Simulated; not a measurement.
# MnCl3: the cost of one run

Method: DFT PBE, scalar-relativistic, plane waves, PAW.

## (1) The system as given

Symmetry: R-3c, No. 167, trigonal system. Conventional cell: a = 6.481 Å, b = 6.481 Å, c = 16.360 Å, α = 90.00°, β = 90.00°, γ = 120.00°. Around Mn (site symmetry -3) lie 6 Cl at 2.36 Å. Cl (site symmetry 2) is surrounded by 2 Mn at 2.36 Å.

As a file:

```
CELL_PARAMETERS angstrom
3.24039 1.87084 5.45320
-3.24039 1.87084 5.45320
0.00000 -3.74168 5.45320
ATOMIC_POSITIONS crystal
Mn 0.50000 0.50000 0.50000
Mn 0.00000 0.00000 0.00000
Cl 0.17750 0.32250 0.75000
Cl 0.75000 0.17750 0.32250
Cl 0.32250 0.75000 0.17750
Cl 0.82250 0.67750 0.25000
Cl 0.25000 0.82250 0.67750
Cl 0.67750 0.25000 0.82250
```

This is candidate A: AlF3 type (R-3c, No. 167).

(A quick probe on a coarse mesh, which set the mesh and smearing, is not shown.)

## (3) The relaxation (candidate A)

The input, input.yaml:

```yaml
crystal:
  lattice:
    - [3.2403928879, 1.870841706, 5.4532047961]
    - [-3.2403928879, 1.870841706, 5.4532047961]
    - [0.0, -3.7416834122, 5.4532047961]
  atoms:
    - { symbol: Mn, position: [0.5, 0.5, 0.5], spin: 3.91 }
    - { symbol: Mn, position: [0.0, 0.0, 0.0], spin: 3.91 }
    - { symbol: Cl, position: [0.1775, 0.3225, 0.75] }
    - { symbol: Cl, position: [0.75, 0.1775, 0.3225] }
    - { symbol: Cl, position: [0.3225, 0.75, 0.1775] }
    - { symbol: Cl, position: [0.8225, 0.6775, 0.25] }
    - { symbol: Cl, position: [0.25, 0.8225, 0.6775] }
    - { symbol: Cl, position: [0.6775, 0.25, 0.8225] }
basis:
  ecutwfc: 420
kpoints:
  mp_grid: { grid: [6, 6, 6] }
hamiltonian:
  xc: pbe
scf:
  occupations: { method: gaussian, width: 0.01 }
output:
  forces: true
  stress: true
  eigenvalues: true
  populations: true
magnetization:
  spin_polarized: true
relax:
  adjacent_minimum: "off"
  f_tol: 0.01
  max_steps: 80
  cell: { stress_tol: 0.05 }
```

Run with:

```sh
$ dft run input.yaml --threads 1 --pin off --max-ram 2560MiB --backend cpu --events-out ev --progress --plain --runs-dir out
```

Q: Estimate wall time and peak memory on 1 thread of Intel Xeon Platinum 8488C (Sapphire Rapids), shared host.

About 5.2 min, with a peak of 0.81 GiB.
